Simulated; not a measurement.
# Sn (bcc): from the first guess to the electronic structure

Task: find the zero-pressure cell of Sn (bcc) and describe its electrons. The run doesn't test whether this is the element's stable form.

Method: DFT HSE06, scalar-relativistic, plane waves, PAW (the target; the first runs use scalar-relativistic PBE).

### Step 1. The structure to begin with

It takes space group Im-3m (No. 229, cubic). Conventional cell: a = 3.782 Å, b = 3.782 Å, c = 3.782 Å, α = 90.00°, β = 90.00°, γ = 90.00°. Sn (site symmetry m-3m) has 8 Sn at 3.28 Å as nearest neighbours.

Coordinates:

```cif
data_structure
_symmetry_space_group_name_H-M 'P 1'
_symmetry_Int_Tables_number 1
_cell_length_a 3.2756
_cell_length_b 3.2756
_cell_length_c 3.2756
_cell_angle_alpha 109.471
_cell_angle_beta 109.471
_cell_angle_gamma 109.471
_cell_volume 27.05
loop_
_atom_site_label
_atom_site_type_symbol
_atom_site_fract_x
_atom_site_fract_y
_atom_site_fract_z
_atom_site_occupancy
Sn1 Sn 0.00000 0.00000 0.00000 1
```

### Step 2. At the starting volume (PBE, 8×8×8 mesh)

input.yaml

```yaml
crystal:
  lattice:
    - [-1.8911406569, 1.8911406569, 1.8911406569]
    - [1.8911406569, -1.8911406569, 1.8911406569]
    - [1.8911406569, 1.8911406569, -1.8911406569]
  atoms:
    - { symbol: Sn, position: [0.0, 0.0, 0.0] }
basis:
  ecutwfc: 420
  ecutrho_ratio: 4
kpoints:
  mp_grid: { grid: [8, 8, 8] }
hamiltonian:
  xc: pbe
scf:
  occupations: { method: gaussian, width: 0.05 }
output:
  forces: true
  stress: true
  eigenvalues: true
```

The program printed, shortened:

```text
Warning: RAYON_NUM_THREADS=4 ignored (pool sized by the plan → 4); use --threads N
[...]
Pseudopotentials: kind: paw
Pseudopotential: Sn, paw, valence charge 14, recommended cutoff 420 eV (normal), Sn.paw
Functional definition: PBE
[...]
Crystal: 1 atoms, lattice volume = 27.054 Å³
Basis set: ecut = 420 eV, 531 PW (Γ), exchange–correlation on 48×48×48 points (8 copies of the dense FFT grid, shifted against one another)
Bands: 11, of which v1, the nominal top of the filled ones, is band 7 counted from 1 (6 counted from 0)
Symmetry: 48 space group operations
Space group: Im-3m (ITA 229), of the structure as read, at distance tolerance 3.0e-5 Å
k-points: 29 of 512
[...]
SCF iter   1: F=—  HF=-6024.121478 eV  |F-HF|=—  |Δ(HF+E_count)|=         —  Δρ=6.98e-4  dr2=7.87e-5  ethr=1.77e-3  ⟨swp⟩=5.8  Hψ=1879  notcnv=0
[...]
SCF iter   6: F=-6024.121065 eV  HF=-6024.121065 eV  |F-HF|=2.18e-9  |Δ(HF+E_count)|=   2.56e-8  Δρ=2.53e-6  dr2=1.17e-9  ethr=2.74e-10  ⟨swp⟩=3.1  Hψ=1287  notcnv=0
[...]
SCF converged after 6 iterations
Free energy (F): -6024.121065 eV
[...]
E sigma→0 (E₀):  -6024.119838 eV
Entropy (-TS):   -0.002456 eV (-2.456 meV/atom)
Fermi energy:    10.832671 eV
[...]
--- Forces (eV/Å), atoms counted from 1 ---
  atom   1  Sn     0.00000000     0.00000000    -0.00000000
[...]
--- Stress (GPa, compression-positive) ---
        1.230257       0.000000      -0.000000
       -0.000000       1.230257       0.000000
        0.000000       0.000000       1.230257
  P = ⅓ Tr σ = 1.2303 GPa (12.303 kbar)
--- Band table (eV; the first three rows and the last of 29) ---
  k-point 0: bands = ["-10.6390", "-10.6390", "-10.6390", "-10.4985", "-10.4985", "-0.1895", "18.9453", "18.9453", "18.9453", "23.0457", "23.0457"]
[...]
```

Wall time 0.55 s (4 threads of an Arm CPU, shared host); peak memory 0.33 GiB.

In short: volume 27.054 Å³/atom, pressure 1.23 GPa, metallic.

### Step 3. Stepping to 27.276 Å³/atom (PBE, 8×8×8 mesh)

Changes to input.yaml since step 2:

```diff
@@ -2,5 +2,5 @@
   lattice:
-    - [-1.8911406569, 1.8911406569, 1.8911406569]
-    - [1.8911406569, -1.8911406569, 1.8911406569]
-    - [1.8911406569, 1.8911406569, -1.8911406569]
+    - [-1.8962967838, 1.8962967838, 1.8962967838]
+    - [1.8962967838, -1.8962967838, 1.8962967838]
+    - [1.8962967838, 1.8962967838, -1.8962967838]
   atoms:
```

The program printed, shortened:

```text
Warning: RAYON_NUM_THREADS=4 ignored (pool sized by the plan → 4); use --threads N
[...]
Pseudopotentials: kind: paw
Pseudopotential: Sn, paw, valence charge 14, recommended cutoff 420 eV (normal), Sn.paw
Functional definition: PBE
[...]
Crystal: 1 atoms, lattice volume = 27.276 Å³
Basis set: ecut = 420 eV, 555 PW (Γ), exchange–correlation on 48×48×48 points (8 copies of the dense FFT grid, shifted against one another)
Bands: 11, of which v1, the nominal top of the filled ones, is band 7 counted from 1 (6 counted from 0)
Symmetry: 48 space group operations
Space group: Im-3m (ITA 229), of the structure as read, at distance tolerance 3.0e-5 Å
k-points: 29 of 512
[...]
SCF iter   1: F=—  HF=-6024.123038 eV  |F-HF|=—  |Δ(HF+E_count)|=         —  Δρ=7.10e-4  dr2=8.45e-5  ethr=1.77e-3  ⟨swp⟩=5.6  Hψ=1887  notcnv=0
[...]
SCF iter   6: F=-6024.122556 eV  HF=-6024.122556 eV  |F-HF|=9.82e-11  |Δ(HF+E_count)|=   6.62e-9  Δρ=1.11e-6  dr2=1.43e-10  ethr=4.23e-11  ⟨swp⟩=2.5  Hψ=1154  notcnv=0
[...]
SCF converged after 6 iterations
Free energy (F): -6024.122556 eV
[...]
E sigma→0 (E₀):  -6024.121183 eV
Entropy (-TS):   -0.002747 eV (-2.747 meV/atom)
Fermi energy:    10.710767 eV
[...]
--- Forces (eV/Å), atoms counted from 1 ---
  atom   1  Sn     0.00000000    -0.00000000     0.00000000
[...]
--- Stress (GPa, compression-positive) ---
        0.925121       0.000000      -0.000000
        0.000000       0.925121      -0.000000
        0.000000      -0.000000       0.925121
  P = ⅓ Tr σ = 0.9251 GPa (9.251 kbar)
--- Band table (eV; the first three rows and the last of 29) ---
  k-point 0: bands = ["-10.7523", "-10.7523", "-10.7523", "-10.6153", "-10.6153", "-0.2507", "18.7487", "18.7487", "18.7487", "22.9062", "22.9062"]
[...]
```

Run time: 0.54 s. Hardware: 4 threads of an Arm CPU, shared host; peak memory 0.34 GiB.

Read off: volume 27.276 Å³/atom, pressure 0.93 GPa, no gap.

### Step 4. Next volume: 28.016 Å³/atom (PBE, 8×8×8 mesh)

Changes to input.yaml since step 3:

```diff
@@ -2,5 +2,5 @@
   lattice:
-    - [-1.8962967838, 1.8962967838, 1.8962967838]
-    - [1.8962967838, -1.8962967838, 1.8962967838]
-    - [1.8962967838, 1.8962967838, -1.8962967838]
+    - [-1.9132974932, 1.9132974932, 1.9132974932]
+    - [1.9132974932, -1.9132974932, 1.9132974932]
+    - [1.9132974932, 1.9132974932, -1.9132974932]
   atoms:
```

The program printed, shortened:

```text
Warning: RAYON_NUM_THREADS=4 ignored (pool sized by the plan → 4); use --threads N
[...]
Pseudopotentials: kind: paw
Pseudopotential: Sn, paw, valence charge 14, recommended cutoff 420 eV (normal), Sn.paw
Functional definition: PBE
[...]
Crystal: 1 atoms, lattice volume = 28.016 Å³
Basis set: ecut = 420 eV, 555 PW (Γ), exchange–correlation on 48×48×48 points (8 copies of the dense FFT grid, shifted against one another)
Bands: 11, of which v1, the nominal top of the filled ones, is band 7 counted from 1 (6 counted from 0)
Symmetry: 48 space group operations
Space group: Im-3m (ITA 229), of the structure as read, at distance tolerance 3.0e-5 Å
k-points: 29 of 512
[...]
SCF iter   1: F=—  HF=-6024.125400 eV  |F-HF|=—  |Δ(HF+E_count)|=         —  Δρ=9.88e-4  dr2=1.61e-4  ethr=1.77e-3  ⟨swp⟩=5.6  Hψ=1888  notcnv=0
[...]
SCF iter   6: F=-6024.124752 eV  HF=-6024.124752 eV  |F-HF|=2.64e-10  |Δ(HF+E_count)|=   1.44e-9  Δρ=1.12e-6  dr2=4.75e-10  ethr=3.20e-11  ⟨swp⟩=3.0  Hψ=1271  notcnv=0
[...]
SCF converged after 6 iterations
Free energy (F): -6024.124752 eV
[...]
E sigma→0 (E₀):  -6024.123439 eV
Entropy (-TS):   -0.002628 eV (-2.628 meV/atom)
Fermi energy:    10.325057 eV
[...]
--- Forces (eV/Å), atoms counted from 1 ---
  atom   1  Sn    -0.00000000     0.00000000    -0.00000000
[...]
--- Stress (GPa, compression-positive) ---
        0.033241      -0.000000       0.000000
        0.000000       0.033241       0.000000
        0.000000       0.000000       0.033241
  P = ⅓ Tr σ = 0.0332 GPa (0.332 kbar)
--- Band table (eV; the first three rows and the last of 29) ---
  k-point 0: bands = ["-11.1177", "-11.1177", "-11.1177", "-10.9913", "-10.9913", "-0.4478", "18.1163", "18.1163", "18.1163", "22.4620", "22.4620"]
[...]
```

It took 0.53 s on 4 threads of an Arm CPU, shared host; peak memory 0.33 GiB.

Read off: volume 28.016 Å³/atom, pressure 0.03 GPa, no gap.

### Step 5. First run at HSE06

Changes to input.yaml since step 4:

```diff
@@ -13,3 +13,3 @@
 hamiltonian:
-  xc: pbe
+  xc: hse06
 scf:
```

The program printed, shortened:

```text
Warning: output.stress: scf.convergence.dr2_threshold = 1e-7 eV (the SCF's general default) is looser than the 1e-10 eV advised for a printed stress (1e-10 eV for each atom of the cell: 1). What an SCF threshold leaves in a stress goes as its square root, and in the free energy as the [...]
Warning: output.stress: scf.exx.energy_threshold = 1e-6 eV is looser than the 1e-8 eV advised for a stress under a hybrid functional (1e-8 eV for each atom of the cell: 1). Every SCF of the exchange loop can meet its threshold on dr2 while the loop round them stops early: no threshold on [...]
Warning: RAYON_NUM_THREADS=4 ignored (pool sized by the plan → 4); use --threads N
[...]
Pseudopotentials: kind: paw
Pseudopotential: Sn, paw, valence charge 14, recommended cutoff 420 eV (normal), Sn.paw
Functional definition: HSE06
[...]
Crystal: 1 atoms, lattice volume = 28.016 Å³
Basis set: ecut = 420 eV, 555 PW (Γ), exchange–correlation on 48×48×48 points (8 copies of the dense FFT grid, shifted against one another)
Bands: 11, of which v1, the nominal top of the filled ones, is band 7 counted from 1 (6 counted from 0)
Symmetry: 48 space group operations
[...]
Frozen-core exchange: fock
[...]
SCF iter   4: F=-6028.160497 eV  HF=-6028.160497 eV  |F-HF|=6.54e-10  |Δ(HF+E_count)|=   4.73e-8  Δρ=1.78e-6  dr2=8.35e-10  ethr=5.84e-11  ⟨swp⟩=4.1  Hψ=702  notcnv=0  defer=2
[...]
hybrid outer 2: dexx = +2.794e-7 eV, tail = 6.53e-9 eV, Δε = 4.04e-3 eV (about 1.15e-4 eV left of the loop's levels)
hybrid SCF converged: 2 outer / 9 inner (+6 warm-up), last move |dexx| = 2.79e-7 eV, tail = 6.53e-9 eV
Stability not checked: this state was not tested for a lower state beside it, because the functional holds exact exchange (a hybrid, or Hartree-Fock), whose exchange loop this test does not read (fock_operator; see scf.lower_state_search)
Free energy (F): -6028.160497 eV
Frozen-core exchange: fock
[...]
E sigma→0 (E₀):  -6028.159290 eV
Entropy (-TS):   -0.002412 eV (-2.412 meV/atom)
Fermi energy:    10.280059 eV
[...]
--- Forces (eV/Å), atoms counted from 1 ---
  atom   1  Sn     0.00000000    -0.00000000    -0.00000000
[...]
--- Stress (GPa, compression-positive) ---
       -1.772637       0.000000      -0.000000
        0.000000      -1.772637       0.000000
       -0.000000       0.000000      -1.772637
  P = ⅓ Tr σ = -1.7726 GPa (-17.726 kbar)
--- Band table (eV; the first three rows and the last of 29) ---
  k-point 0: bands = ["-13.5267", "-13.5267", "-13.5267", "-13.3937", "-13.3937", "-1.8782", "18.9172", "18.9172", "18.9172", "23.1501", "23.1501"]
[...]
```

Wall time 20 s (4 threads of an Arm CPU, shared host); peak memory 1.4 GiB.

Result: volume 28.016 Å³/atom, pressure -1.77 GPa, metallic.

### Step 6. Next volume: 27.685 Å³/atom

Changes to input.yaml since step 5:

```diff
@@ -2,5 +2,5 @@
   lattice:
-    - [-1.9132974932, 1.9132974932, 1.9132974932]
-    - [1.9132974932, -1.9132974932, 1.9132974932]
-    - [1.9132974932, 1.9132974932, -1.9132974932]
+    - [-1.9057307586, 1.9057307586, 1.9057307586]
+    - [1.9057307586, -1.9057307586, 1.9057307586]
+    - [1.9057307586, 1.9057307586, -1.9057307586]
   atoms:
```

The program printed, shortened:

```text
Warning: output.stress: scf.convergence.dr2_threshold = 1e-7 eV (the SCF's general default) is looser than the 1e-10 eV advised for a printed stress (1e-10 eV for each atom of the cell: 1). What an SCF threshold leaves in a stress goes as its square root, and in the free energy as the [...]
Warning: output.stress: scf.exx.energy_threshold = 1e-6 eV is looser than the 1e-8 eV advised for a stress under a hybrid functional (1e-8 eV for each atom of the cell: 1). Every SCF of the exchange loop can meet its threshold on dr2 while the loop round them stops early: no threshold on [...]
Warning: RAYON_NUM_THREADS=4 ignored (pool sized by the plan → 4); use --threads N
[...]
Pseudopotentials: kind: paw
Pseudopotential: Sn, paw, valence charge 14, recommended cutoff 420 eV (normal), Sn.paw
Functional definition: HSE06
[...]
Crystal: 1 atoms, lattice volume = 27.685 Å³
Basis set: ecut = 420 eV, 555 PW (Γ), exchange–correlation on 48×48×48 points (8 copies of the dense FFT grid, shifted against one another)
Bands: 11, of which v1, the nominal top of the filled ones, is band 7 counted from 1 (6 counted from 0)
Symmetry: 48 space group operations
[...]
Frozen-core exchange: fock
[...]
SCF iter   4: F=-6028.163846 eV  HF=-6028.163846 eV  |F-HF|=3.19e-10  |Δ(HF+E_count)|=   8.03e-8  Δρ=1.81e-6  dr2=1.94e-9  ethr=7.20e-11  ⟨swp⟩=4.2  Hψ=751  notcnv=0  defer=2
[...]
hybrid outer 2: dexx = +6.095e-7 eV, tail = 1.01e-8 eV, Δε = 3.96e-3 eV (about 1.37e-4 eV left of the loop's levels)
hybrid SCF converged: 2 outer / 10 inner (+6 warm-up), last move |dexx| = 6.10e-7 eV, tail = 1.01e-8 eV
Stability not checked: this state was not tested for a lower state beside it, because the functional holds exact exchange (a hybrid, or Hartree-Fock), whose exchange loop this test does not read (fock_operator; see scf.lower_state_search)
Free energy (F): -6028.163846 eV
Frozen-core exchange: fock
[...]
E sigma→0 (E₀):  -6028.162745 eV
Entropy (-TS):   -0.002202 eV (-2.202 meV/atom)
Fermi energy:    10.454632 eV
[...]
--- Forces (eV/Å), atoms counted from 1 ---
  atom   1  Sn     0.00000000    -0.00000000     0.00000000
[...]
--- Stress (GPa, compression-positive) ---
       -1.467074      -0.000000      -0.000000
        0.000000      -1.467074      -0.000000
        0.000000       0.000000      -1.467074
  P = ⅓ Tr σ = -1.4671 GPa (-14.671 kbar)
--- Band table (eV; the first three rows and the last of 29) ---
  k-point 0: bands = ["-13.3655", "-13.3655", "-13.3655", "-13.2277", "-13.2277", "-1.7992", "19.2039", "19.2039", "19.2039", "23.3510", "23.3510"]
[...]
```

Run time: 19 s. Hardware: 4 threads of an Arm CPU, shared host; peak memory 1.4 GiB.

Read off: volume 27.685 Å³/atom, pressure -1.47 GPa, a metal on this mesh.

(Continued in part 2 of 2.)
